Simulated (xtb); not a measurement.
# C4H4Br+ (SMILES C[c+]1cc1Br): GFN1-xTB, part 2 of 2

xtb 6.7.1. The steps go on from the part before.

## (3) The distorted shape, same level

xtb.inp

```
$chrg 1
$spin 0
$end
```

in.coord

```
$coord angs
    -1.0160690    -0.7772000    -0.2230230  C
    -0.1397190    -0.0199300     0.6132370  C
     0.4303610     0.2392700     1.8476770  C
     0.7869910     1.0326000     0.7709470  C
     1.7408310     2.3962800     0.0908870  Br
    -2.0015590    -0.2948000    -0.2102330  H
    -0.5155600    -0.7816100    -1.7802600  H
    -1.1554890    -1.7900100     0.1569270  H
     0.5354910     0.0071700     2.8865370  H
$end
```

The run is started by

```console
$ xtb --grad --gfn 1 --input xtb.inp -- in.coord > in.out 2> xtb.err
```

The program printed:

```text
* xtb version 6.7.1
   ID    Z sym.   atoms
    1    6 C      1-4
    2   35 Br     5
    3    1 H      6-9

           -------------------------------------------------
          |                Calculation Setup                |
           -------------------------------------------------

          program call               : xtb --grad --gfn 1 --input xtb.inp -- in.coord
          coordinate file            : in.coord
          omp threads                :                     1

molecular fragmentation (1/2 indicates fragments):
111111211
# atoms in fragment 1/2:     8     1
 fragment masses (1/2) :      130.97        1.01
CMA distance (Bohr)    :   6.588
constraining FC (au)   :  0.0500

           -------------------------------------------------
          |                 G F N 1 - x T B                 |
           -------------------------------------------------

      * Hamiltonian:
        H0-scaling (s, p, d)           1.850000    2.250000    2.000000
        zeta-weighting                 0.000000
      * Dispersion:
        s8                             2.400000
        a1                             0.630000
        a2                             5.000000
        s9                             0.000000
      * Repulsion:
        kExp                           1.500000
        rExp                           1.000000
      * Coulomb:
        alpha                          2.000000
        third order                    atomic
        anisotropic                    false
      * Halogen bond correction:
        rad-scale                      1.300000
        damping                        0.440000

          ...................................................
          :                      SETUP                      :
          :.................................................:
          :  # basis functions                  34          :
          :  # atomic orbitals                  33          :
          :  # shells                           19          :
          :  # electrons                        26          :
          :  # halogen bonds                     0          :
          :  max. iterations                   250          :
          :  Hamiltonian                  GFN1-xTB          :
          :  restarted?                      false          :
          :  GBSA solvation                  false          :
          :  PC potential                    false          :
          :  electronic temp.          300.0000000     K    :
          :  accuracy                    1.0000000          :
          :  -> integral cutoff          0.2500000E+02      :
          :  -> integral neglect         0.1000000E-07      :
          :  -> SCF convergence          0.1000000E-05 Eh   :
          :  -> wf. convergence          0.2000000E-04 e    :
          :  Broyden damping             0.4000000          :
          :  net charge                          1          :
          :  unpaired electrons                  0          :
          ...................................................

 iter      E             dE          RMSdq      gap      omega  full diag
   1    -13.8816553 -0.138817E+02  0.824E+00    4.05       0.0  T
   2    -13.9752846 -0.936292E-01  0.555E+00    2.84       1.0  T
   3    -13.9657018  0.958277E-02  0.268E+00    3.70       1.0  T
   4    -14.0218373 -0.561355E-01  0.216E-01    3.56       1.0  T
   5    -14.0221885 -0.351151E-03  0.601E-02    3.61       1.0  T
   6    -14.0222042 -0.157223E-04  0.213E-02    3.61       1.6  T
   7    -14.0222024  0.173310E-05  0.183E-02    3.60       1.8  T
   8    -14.0222050 -0.257686E-05  0.736E-03    3.60       4.5  T
   9    -14.0222054 -0.333063E-06  0.933E-04    3.60      35.7  T
  10    -14.0222054 -0.146268E-07  0.709E-05    3.60     470.1  T
  11    -14.0222054 -0.135927E-10  0.286E-05    3.60    1164.1  T

   *** convergence criteria satisfied after 11 iterations ***

         #    Occupation            Energy/Eh            Energy/eV
      -------------------------------------------------------------
         1        2.0000           -0.9801280             -26.6706
       ...           ...                  ...                  ...
         7        2.0000           -0.7748634             -21.0851
         8        2.0000           -0.7547022             -20.5365
         9        2.0000           -0.7422447             -20.1975
        10        2.0000           -0.7245501             -19.7160
        11        2.0000           -0.6910214             -18.8037
        12        2.0000           -0.6813728             -18.5411
        13        2.0000           -0.6672970             -18.1581 (HOMO)
        14                         -0.5349116             -14.5557 (LUMO)
        15                         -0.5211506             -14.1812
        16                         -0.4817265             -13.1084
        17                         -0.4341805             -11.8147
        18                         -0.3674617              -9.9991
       ...                                ...                  ...
        33                          0.5036395              13.7047
      -------------------------------------------------------------
                  HL-Gap            0.1323855 Eh            3.6024 eV
             Fermi-level           -0.6011043 Eh          -16.3569 eV

 SCC (total)                   0 d,  0 h,  0 min,  0.005 sec
 SCC setup                      ...        0 min,  0.000 sec (  1.347%)
 Dispersion                     ...        0 min,  0.000 sec (  0.526%)
 classical contributions        ...        0 min,  0.000 sec (  0.229%)
 integral evaluation            ...        0 min,  0.001 sec ( 24.107%)
 iterations                     ...        0 min,  0.002 sec ( 30.484%)
 molecular gradient             ...        0 min,  0.002 sec ( 41.939%)
 printout                       ...        0 min,  0.000 sec (  1.250%)

         :::::::::::::::::::::::::::::::::::::::::::::::::::::
         ::                     SUMMARY                     ::
         :::::::::::::::::::::::::::::::::::::::::::::::::::::
         :: total energy             -13.832918346424 Eh    ::
         :: gradient norm              0.123034725475 Eh/a0 ::
         :: HOMO-LUMO gap              3.602391591936 eV    ::
         ::.................................................::
         :: SCC energy               -14.022205373824 Eh    ::
         :: -> electrostatic           0.124730086419 Eh    ::
         :: repulsion energy           0.192717991307 Eh    ::
         :: dispersion energy         -0.003430963907 Eh    ::
         :: halogen bond corr.         0.000000000000 Eh    ::
         :: add. restraining           0.000000000000 Eh    ::
         :: total charge               1.000000000000 e     ::
         :::::::::::::::::::::::::::::::::::::::::::::::::::::

           -------------------------------------------------
          |                Property Printout                |
           -------------------------------------------------

    * Orbital Energies and Occupations

         #    Occupation            Energy/Eh            Energy/eV
      -------------------------------------------------------------
         1        2.0000           -0.9801280             -26.6706
         2        2.0000           -0.9428491             -25.6562
         3        2.0000           -0.8726292             -23.7454
         4        2.0000           -0.8438551             -22.9625
         5        2.0000           -0.8144214             -22.1615
         6        2.0000           -0.7829154             -21.3042
         7        2.0000           -0.7748634             -21.0851
         8        2.0000           -0.7547022             -20.5365
         9        2.0000           -0.7422447             -20.1975
        10        2.0000           -0.7245501             -19.7160
        11        2.0000           -0.6910214             -18.8037
        12        2.0000           -0.6813728             -18.5411
        13        2.0000           -0.6672970             -18.1581 (HOMO)
        14                         -0.5349116             -14.5557 (LUMO)
        15                         -0.5211506             -14.1812
        16                         -0.4817265             -13.1084
        17                         -0.4341805             -11.8147
        18                         -0.3674617              -9.9991
        19                         -0.3497887              -9.5182
        20                         -0.3496531              -9.5145
        21                         -0.3165479              -8.6137
        22                         -0.3032684              -8.2524
        23                         -0.2714604              -7.3868
        24                         -0.2604183              -7.0863
       ...                                ...                  ...
        33                          0.5036395              13.7047
      -------------------------------------------------------------
                  HL-Gap            0.1323855 Eh            3.6024 eV
             Fermi-level           -0.6011043 Eh          -16.3569 eV

  Mulliken/CM5 charges         n(s)   n(p)   n(d)
     1C    -0.06480 -0.17196   1.057  3.008  0.000
     2C     0.14142  0.12897   1.113  2.746  0.000
     3C     0.08806  0.03642   1.094  2.818  0.000
     4C     0.19449  0.17393   1.088  2.718  0.000
     5Br    0.12838  0.14774   1.932  4.920  0.020
     6H     0.12638  0.17819   0.874  0.000  0.000
     7H     0.12580  0.13975   0.874  0.000  0.000
     8H     0.10771  0.15990   0.892  0.000  0.000
     9H     0.15256  0.20706   0.847  0.000  0.000

Wiberg/Mayer (AO) data.
largest (>0.10) Wiberg bond orders for each atom

 ---------------------------------------------------------------------------
     #   Z sym  total        # sym  WBO       # sym  WBO       # sym  WBO
 ---------------------------------------------------------------------------
     1   6 C    3.964 --     2 C    1.137     8 H    0.952     6 H    0.909
                             7 H    0.899
     2   6 C    3.857 --     3 C    1.348     4 C    1.217     1 C    1.137
     3   6 C    3.878 --     4 C    1.380     2 C    1.348     9 H    0.949
                             5 Br   0.108
     4   6 C    3.872 --     3 C    1.380     2 C    1.217     5 Br   1.195
     5  35 Br   1.411 --     4 C    1.195     3 C    0.108
     6   1 H    0.992 --     1 C    0.909
     7   1 H    0.981 --     1 C    0.899
     8   1 H    0.997 --     1 C    0.952
     9   1 H    0.972 --     3 C    0.949
 ---------------------------------------------------------------------------

Topologies differ in total number of bonds
Writing topology from bond orders to xtbtopo.mol

 dipole moment from electron density (au)
     X       Y       Z
   0.1783   0.4847   1.3535  total (Debye):    3.682

           -------------------------------------------------
          | TOTAL ENERGY              -13.832918346424 Eh   |
          | GRADIENT NORM               0.123034725475 Eh/α |
          | HOMO-LUMO GAP               3.602391591936 eV   |
           -------------------------------------------------

------------------------------------------------------------------------
------------------------------------------------------------------------
 total:
 * wall-time:     0 d,  0 h,  0 min,  0.010 sec
 *  cpu-time:     0 d,  0 h,  0 min,  0.010 sec
 * ratio c/w:     1.000 speedup
 SCF:
 * wall-time:     0 d,  0 h,  0 min,  0.005 sec
 *  cpu-time:     0 d,  0 h,  0 min,  0.005 sec
 * ratio c/w:     1.000 speedup
```

Standard error:

```text
normal termination of xtb
```

Wall time 0.03 s (1 thread of Intel Xeon 6975P-C (Granite Rapids), shared host).

## (4) Summary of results

The summary covers parts 1 to 2.

Level: GFN1-xTB.

```
                                                         quantity         value
                                        first shape: total energy  -13.90601 Eh
                                         first shape: HOMO energy     -18.39 eV
                                         first shape: LUMO energy     -14.63 eV
                                       first shape: HOMO–LUMO gap       3.76 eV
                                   first shape: dispersion energy  -8.22 kJ/mol
                            first shape: largest force on an atom    1.964 eV/Å
                                    distorted shape: total energy  -13.83292 Eh
                                     distorted shape: HOMO energy     -18.16 eV
                                     distorted shape: LUMO energy     -14.56 eV
                                   distorted shape: HOMO–LUMO gap       3.60 eV
                               distorted shape: dispersion energy  -9.01 kJ/mol
                        distorted shape: largest force on an atom    4.608 eV/Å
energy change with the C1–H7 bond stretched from 1.090 to 1.636 Å      1.989 eV
```

**Reading.** With the C1–H7 bond stretched from 1.090 to 1.636 Å the energy rises by 1.99 eV (192 kJ/mol). The first shape isn't relaxed at this level, so the change isn't measured from a minimum. The largest force (first shape) is 1.96 eV/Å: the shape isn't a stationary point for this species at this level. Mulliken charges (distorted shape) run from -0.06 on C1 to +0.19 on C4.
